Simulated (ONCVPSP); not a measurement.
**Mo: generating and testing an ONCV potential**

Aim: build the potential from the settings below, then test how well it stands in for the atom: other configurations, scattering, ghost states and the plane-wave cutoff that it needs.

Program: ONCVPSP 4.0.1. Reference atom: BLYP, scalar-relativistic, spherical and spin-unpolarised. All values are calculated.

### Step 1. The atom and the settings

Typed settings, in words:

```
element                 : molybdenum (Mo, Z = 42)
type                    : optimised norm-conserving Vanderbilt (ONCV)
frozen core             : [Ar] 3d10
valence charge          : 14
reference configuration : 4s2 4p6 4d4 5s2
partial waves           : 4s+5s: rc 1.70 bohr, ncon 3, nbas 7, qcut 7.8 1/bohr, 2 projectors; 4p: rc 1.40 bohr, ncon 3, nbas 6, qcut 5 1/bohr, 1 projector; 4d: rc 2.15 bohr, ncon 3, nbas 8, qcut 7.1 1/bohr, 1 projector
local potential         : polynomial inside 1.05 bohr (lpopt 5, dvloc0 0 Ha)
core correction         : polynomial model core, fcfact 0.65
```

An earlier all-electron run gives the scale for the radii.

All-electron outer shells of the reference configuration (BLYP, scalar-relativistic, ld1.x):

| shell | level (eV) | outermost node (bohr) | outermost maximum (bohr) |
| --- | --- | --- | --- |
| 3d | -223.83 | – | 0.32 |
| 4s | -66.92 | 0.51 | 0.99 |
| 4p | -40.89 | 0.52 | 1.06 |
| 4d | -5.48 | 0.53 | 1.37 |
| 5s | -4.77 | 1.33 | 2.82 |
| 5p | -1.35 | 1.52 | 3.86 |

### Step 2. Generating the potential

Input file Mo.dat:

```
# ATOM AND REFERENCE CONFIGURATION
# atsym  z   nc   nv     iexc    psfile
  Mo 42.00    6    4  -106131      upf
#
#   n    l    f
    1    0    2.00
    2    0    2.00
    2    1    6.00
    3    0    2.00
    3    1    6.00
    3    2   10.00
    4    0    2.00
    4    1    6.00
    4    2    4.00
    5    0    2.00
#
# PSEUDOPOTENTIAL AND OPTIMIZATION
# lmax
    2
#
#   l,   rc,      ep,       ncon, nbas, qcut
    0    1.70    0.00    3    7    7.80
    1    1.40    0.00    3    6    5.00
    2    2.15    0.00    3    8    7.10
#
# LOCAL POTENTIAL
# lloc, lpopt,  rc(5),   dvloc0
    4    5    1.05    0.00
#
# VANDERBILT-KLEINMAN-BYLANDER PROJECTORs
# l, nproj, debl
    0    2    0.60
    1    1    3.10
    2    1    0.30
#
# MODEL CORE CHARGE
# icmod, fcfact, rcfact
    1    0.65    0.00
#
# LOG DERIVATIVE ANALYSIS
# epsh1, epsh2, depsh
   -4.00    5.00    0.02
#
# OUTPUT GRID
# rlmax, drl
    6.00    0.01
#
# TEST CONFIGURATIONS
# ncnf
    4
# nvcnf
#   n    l    f
    4
    4    0    2.00
    4    1    6.00
    4    2    5.00
    5    0    1.00
#
    4
    4    0    2.00
    4    1    6.00
    4    2    5.00
    5    0    0.00
#
    4
    4    0    2.00
    4    1    6.00
    4    2    4.00
    5    0    0.00
#
    5
    4    0    2.00
    4    1    6.00
    4    2    5.00
    5    0    0.00
    5    1    1.00
#
```

Launch:

```bash
$ oncvpsp.x < Mo.dat > Mo.out
```

What the program wrote to Mo.out (without the consistency checks and plot data):

```text
ONCVPSP  (Optimized Norm-Conservinng Vanderbilt PSeudopotential)
scalar-relativistic version 4.0.1

#   n    l    f        energy (Ha)
    1    0    2.00    -7.2870881E+02
    2    0    2.00    -1.0300986E+02
    2    1    6.00    -9.2110456E+01
    3    0    2.00    -1.7607507E+01
    3    1    6.00    -1.4037105E+01
    3    2   10.00    -8.2254575E+00
    4    0    2.00    -2.4593258E+00
    4    1    6.00    -1.5026600E+00
    4    2    4.00    -2.0130854E-01
    5    0    2.00    -1.7543535E-01

Reference configufation results
  iterations    29
  all-electron total energy (Ha)   -4.04914772D+03

Begin loop to  construct optimized pseudo wave functions
and semi-local pseudopoentials for all angular momenta

Calculating optimized projector #   1

 for l=   0

    Fraction of norm inside rc  0.930569
    Optimizing pswf for qcut=   7.79 a_B^-1,  ecut=  30.38 Ha
    Residual kinetic energy error=  5.45D-07 Ha

    Energy error per electron        Cutoff
         Ha          eV             Ha
         0.01000     0.27211       15.32
         0.00100     0.02721       19.93
         0.00010     0.00272       23.67
         0.00001     0.00027       26.48

Calculating optimized projector #   2

 for l=   0

    Fraction of norm inside rc  0.050870
    Optimizing pswf for qcut=   7.79 a_B^-1,  ecut=  30.38 Ha
    Residual kinetic energy error=  2.17D-07 Ha

    Energy error per electron        Cutoff
         Ha          eV             Ha
         0.01000     0.27211       11.10
         0.00100     0.02721       17.64
         0.00010     0.00272       22.23
         0.00001     0.00027       25.62

Calculating optimized projector #   1

 for l=   1

    Fraction of norm inside rc  0.692709
    Optimizing pswf for qcut=   4.99 a_B^-1,  ecut=  12.43 Ha
    Residual kinetic energy error=  1.14D-03 Ha

    Energy error per electron        Cutoff
         Ha          eV             Ha
         0.01000     0.27211        8.99
         0.00100     0.02721       15.97
         0.00010     0.00272       59.77

Calculating optimized projector #   1

 for l=   2

    Fraction of norm inside rc  0.702772
    Optimizing pswf for qcut=   7.10 a_B^-1,  ecut=  25.24 Ha
    Residual kinetic energy error=  1.64D-07 Ha

    Energy error per electron        Cutoff
         Ha          eV             Ha
         0.01000     0.27211       12.69
         0.00100     0.02721       16.39
         0.00010     0.00272       19.33
         0.00001     0.00027       21.73

Construct Vanderbilt / Kleinmman-Bylander projectors

B matrix Hermiticity error, ll=   0
   1   2    2.0842E-04

  Orthonormal projector coefficients  1.3019E+01  1.6579E+00

Model core correction analysis
  based on d2Exc/dn_idn_j

d2excae - all-electron derivatives

   -3.259637D-02   -2.921841D-02   -1.600835D-02   -1.965593D-03
   -2.922017D-02   -2.765156D-02   -1.712941D-02   -2.056326D-03
   -1.602393D-02   -1.715331D-02   -1.429508D-02   -2.337044D-03
   -1.986697D-03   -2.095814D-03   -2.403223D-03   -9.520879D-04

d2excps - pseudofunction derivatives with no core correction

   -3.978221D-02   -3.362111D-02   -1.677132D-02   -2.765746D-03
   -3.362357D-02   -3.073659D-02   -1.810901D-02   -2.527204D-03
   -1.678704D-02   -1.813299D-02   -1.522992D-02   -2.371692D-03
   -2.787012D-03   -2.566796D-03   -2.437976D-03   -1.030903D-03

rms 2nd derivative error    2.569268E-03

Polynomial model core charge

d2excps - pseudofunction derivatives with core correction

   -3.008456D-02   -2.773595D-02   -1.580326D-02   -1.818353D-03
   -2.773763D-02   -2.691009D-02   -1.735588D-02   -1.971034D-03
   -1.581877D-02   -1.737975D-02   -1.496254D-02   -2.301168D-03
   -1.839440D-03   -2.010518D-03   -2.367344D-03   -9.333714D-04

rms 2nd derivative error    8.641344E-04

Pseudoatom total energy  -68.297834

Diagnostic tests using Vanderbilt-Kleinman-Bylander pseudopotentials
  1 or more projectors used as specified by nproj input data

   l    rcore       rmatch      e in        delta e   norm test  slope test

   0   1.7088834   1.7607689  -2.4593258   0.0000024   1.0001440   1.0001394
   0   1.7088834   1.7607689  -0.1754353   0.0000042   1.0000446   1.0000322

   1   1.4027461   1.4453365  -1.5026600   0.0000668   0.9999964   1.0000900

   2   2.1579118   2.2234307  -0.2013085  -0.0000070   0.9999975   0.9999831

 Testing for bound ghosts
   n   l    E NL Schr. Eq   E Basis Diag.   E Cutoff

   1   0       -2.459323       -2.459324     65.10
   2   0       -0.175431       -0.111041     65.10

   2   1       -1.502593       -1.502294     50.32

   3   2       -0.201316       -0.200211     55.46

 Testing for highly-localized positive-energy ghosts
       l    <radius>/rc     E Basis Diag.   E Cutoff

       0        0.533272        4.819517     65.10  WARNING - GHOST(+)

Test configuration 0

   n   l     f        eae           eps        diff
   1   0  2.0000 -728.70881096
   2   0  2.0000 -103.00985707
   2   1  6.0000  -92.11045567
   3   0  2.0000  -17.60750670
   3   1  6.0000  -14.03710471
   3   2 10.0000   -8.22545753
   4   0  2.0000   -2.45932585   -2.45932345    2.40D-06
   4   1  6.0000   -1.50266000   -1.50259322    6.68D-05
   4   2  4.0000   -0.20130854   -0.20131550   -6.96D-06
   5   0  2.0000   -0.17543535   -0.17543116    4.18D-06

    Total energies and differences
      AE_ref= -4.04914772D+03  AE_tst= -4.04914772D+03  dif=  0.00D+00
      PS_ref= -6.82978336D+01  PS_tst= -6.82978336D+01  dif= -2.84D-14
      PSP excitation error=  2.84D-14

Test configuration 1

   n   l     f        eae           eps        diff
   1   0  2.0000 -728.60823229
   2   0  2.0000 -102.90188562
   2   1  6.0000  -92.00301477
   3   0  2.0000  -17.50148475
   3   1  6.0000  -13.93106048
   3   2 10.0000   -8.11882971
   4   0  2.0000   -2.36093973   -2.36240774   -1.47D-03
   4   1  6.0000   -1.40928687   -1.40994627   -6.59D-04
   4   2  5.0000   -0.13353130   -0.13353281   -1.50D-06
   5   0  1.0000   -0.14890583   -0.14888158    2.43D-05

    Total energies and differences
      AE_ref= -4.04914772D+03  AE_tst= -4.04915211D+03  dif= -4.39D-03
      PS_ref= -6.82978336D+01  PS_tst= -6.83021603D+01  dif= -4.33D-03
      PSP excitation error= -6.19D-05

Test configuration 2

   n   l     f        eae           eps        diff
   1   0  2.0000 -728.86037257
   2   0  2.0000 -103.15029053
   2   1  6.0000  -92.25166235
   3   0  2.0000  -17.75082006
   3   1  6.0000  -14.18037813
   3   2 10.0000   -8.36786055
   4   0  2.0000   -2.61243395   -2.61477015   -2.34D-03
   4   1  6.0000   -1.66179934   -1.66293237   -1.13D-03
   4   2  5.0000   -0.38102486   -0.38110838   -8.35D-05

    Total energies and differences
      AE_ref= -4.04914772D+03  AE_tst= -4.04889726D+03  dif=  2.50D-01
      PS_ref= -6.82978336D+01  PS_tst= -6.80472866D+01  dif=  2.51D-01
      PSP excitation error= -8.77D-05

Test configuration 3

   n   l     f        eae           eps        diff
   1   0  2.0000 -729.29486503
   2   0  2.0000 -103.58911388
   2   1  6.0000  -92.69015414
   3   0  2.0000  -18.18736732
   3   1  6.0000  -14.61691657
   3   2 10.0000   -8.80483296
   4   0  2.0000   -3.03811667   -3.03981946   -1.70D-03
   4   1  6.0000   -2.08113656   -2.08201343   -8.77D-04
   4   2  4.0000   -0.76264800   -0.76277372   -1.26D-04

    Total energies and differences
      AE_ref= -4.04914772D+03  AE_tst= -4.04833124D+03  dif=  8.16D-01
      PS_ref= -6.82978336D+01  PS_tst= -6.74811313D+01  dif=  8.17D-01
      PSP excitation error= -2.22D-04

Test configuration 4

   n   l     f        eae           eps        diff
   1   0  2.0000 -728.65767465
   2   0  2.0000 -102.94964306
   2   1  6.0000  -92.05082925
   3   0  2.0000  -17.54990940
   3   1  6.0000  -13.97946674
   3   2 10.0000   -8.16709147
   4   0  2.0000   -2.41052419   -2.41039665    1.28D-04
   4   1  6.0000   -1.45926021   -1.45819292    1.07D-03
   4   2  5.0000   -0.18031600   -0.17868667    1.63D-03
   5   1  1.0000   -0.06176819   -0.06236436   -5.96D-04

    Total energies and differences
      AE_ref= -4.04914772D+03  AE_tst= -4.04903592D+03  dif=  1.12D-01
      PS_ref= -6.82978336D+01  PS_tst= -6.81873805D+01  dif=  1.10D-01
      PSP excitation error=  1.35D-03
```

Run time: 4.8 s. Hardware: 1 thread, shared host.

Partial waves on a coarse radial grid (AE all-electron, PS pseudo):

```csv
r (bohr),4s AE,4s PS,4d AE,4d PS
0.108,0.3817,0.0945,-0.1502,0.0023
0.215,-0.2487,0.2008,-0.3402,0.0173
0.322,-0.6003,0.3272,-0.3328,0.0547
0.430,-0.3598,0.4746,-0.1823,0.1196
0.538,0.1135,0.6324,0.0224,0.2100
0.645,0.5546,0.7829,0.2235,0.3175
0.752,0.8685,0.9097,0.3972,0.4322
0.860,1.0458,0.9982,0.5362,0.5433
0.968,1.1067,1.0379,0.6381,0.6389
1.075,1.0852,1.0285,0.7061,0.7115
1.182,1.0125,0.9772,0.7465,0.7591
1.290,0.9114,0.8943,0.7654,0.7825
1.398,0.7996,0.7935,0.7675,0.7851
1.505,0.6893,0.6879,0.7575,0.7723
1.612,0.5857,0.5855,0.7389,0.7494
1.720,0.4913,0.4912,0.7143,0.7204
1.828,0.4084,0.4083,0.6857,0.6885
1.935,0.3376,0.3376,0.6551,0.6560
2.042,0.2775,0.2774,0.6233,0.6234
2.150,0.2266,0.2265,0.5908,0.5908
2.258,0.1842,0.1842,0.5586,0.5586
2.365,0.1496,0.1496,0.5273,0.5273
2.472,0.1211,0.1211,0.4970,0.4970
2.580,0.0976,0.0976,0.4675,0.4675
2.688,0.0785,0.0785,0.4392,0.4392
2.795,0.0632,0.0632,0.4125,0.4125
```

Densities times 4π (e/bohr³); a dash where the program caps the true core:

```csv
r (bohr),pseudo valence,true core,model core
0.108,2.008,–,204.5
0.322,4.96,–,164.1
0.538,9.008,91.12,69.04
0.752,11.05,11.84,11.83
0.968,10.03,1.39,1.39
1.182,7.184,0.169,0.169
1.398,4.205,0.02098,0.02098
1.612,2.28,0.002765,0.002765
1.828,1.255,0.0003712,0.0003712
2.042,0.742,5.238e-05,5.238e-05
2.258,0.4716,7.48e-06,7.48e-06
2.472,0.3209,1.128e-06,1.128e-06
2.688,0.2278,2e-07,2e-07
```

### Step 3. The configuration tests of the same run

Energies count from the reference configuration 4s2 4p6 4d4 5s2; the error is all-electron less pseudo.

| valence configuration | charge | ΔE all-electron (eV) | error AE − PS (meV) |
| --- | --- | --- | --- |
| 4s2 4p6 4d5 5s1 | 0 | -0.119 | -1.7 |
| 4s2 4p6 4d5 5s0 | +1 | 6.815 | -2.4 |
| 4s2 4p6 4d4 5s0 | +2 | 22.218 | -6.0 |
| 4s2 4p6 4d5 5s0 5p1 | 0 | 3.042 | +37 |

### Step 4. Scattering by logarithmic derivatives

Taken from the files of the generation run. The phase is arctan(r·R′/R) of the radial function R, unwrapped, with energies in Ha. A pole is an energy at which the radial function vanishes at the test radius. The pseudo phase is shifted by a multiple of π to meet the all-electron one at the reference energy. Levels narrower than the energy grid can be missing from the poles. The last column is the largest difference on the grid between −0.5 and +0.5 Ha.

| channel | radius (bohr) | reference (Ha) | poles AE | poles PS | window around the reference with phases within 0.05 rad (Ha) | largest difference near zero (rad) |
| --- | --- | --- | --- | --- | --- | --- |
| s | 1.73 | -0.18 | -1.96 | -1.96, 4.56 | below 4.3 | 0.000 |
| p | 1.42 | -1.50 | 0.57 | 0.40 | below 1.4 | 0.016 |
| d | 2.18 | -0.20 | 0.33, 4.88 | 0.33 | below 1.6 | 0.001 |

Phases (rad) along the scan:

```csv
E (Ha),p AE,p PS,d AE,d PS
-3.98,0.932,0.918,1.371,1.371
-3.50,0.734,0.715,1.354,1.354
-3.02,0.367,0.342,1.331,1.331
-2.54,-0.237,-0.255,1.300,1.300
-2.06,-0.801,-0.805,1.254,1.254
-1.58,-1.125,-1.125,1.173,1.174
-1.10,-1.304,-1.305,0.990,0.991
-0.62,-1.414,-1.418,0.224,0.226
-0.14,-1.490,-1.498,-1.223,-1.223
0.34,-1.547,-1.563,-1.576,-1.575
0.82,-1.595,-1.622,-1.754,-1.750
1.30,-1.637,-1.682,-1.977,-1.962
1.78,-1.677,-1.756,-2.586,-2.502
2.26,-1.719,-1.867,-3.888,-3.786
2.74,-1.766,-2.093,-4.355,-4.319
3.22,-1.821,-2.793,-4.516,-4.495
3.70,-1.892,-3.956,-4.599,-4.584
4.18,-1.993,-4.362,-4.654,-4.640
4.66,-2.150,-4.516,-4.695,-4.682
```

### Step 5. Convergence and ghost test

Read off the output, the cutoffs (Ha) at which the residual kinetic energy of the hardest occupied pseudo-wave falls to 1 and 0.1 mHa per electron: 20 Ha and 60 Ha.

The program's own ghost test: no bound ghost flagged; GHOST(+) flagged for s at 131.1 eV.

Cutoff (Ha) at which the first wave of each channel reaches a given error (Ha per electron):

```csv
error,s,p,d
1.0e-02,15.3,9.0,12.7
3.2e-03,17.8,10.3,14.7
1.0e-03,19.9,16.0,16.4
3.2e-04,22.0,49.8,18.1
1.0e-04,23.7,59.8,19.3
3.2e-05,25.1,86.2,20.6
```

### Step 6. What came out

```
                                                quantity                             value
  cutoffs for 1 and 0.1 mHa per electron, occupied waves                   20 Ha and 60 Ha
                                            bound ghosts                        none found
                                          GHOST(+) flags                       s at 131 eV
                            largest test error (AE − PS)  +37 meV, for 4s2 4p6 4d5 5s0 5p1
largest phase difference near zero energy, channels read                         0.016 rad
 rms error of d²Exc/dn², without and with the model core                 2.57 and 0.86 mHa
```

What this shows: The worst unpolarised test, 4s2 4p6 4d5 5s0 5p1, is off by 37 meV on 3.0 eV; by total energies transferability rates as fair. By its cutoff, 20 Ha for the looser tolerance, it is of middling hardness. The tighter tolerance needs 60 Ha, and converged work needs a cutoff nearer that. It is free of bound ghosts as far as tested. Near zero energy the phases of the channels with partial waves agree within 0.016 rad. The program also flags highly localised states, GHOST(+) (s).
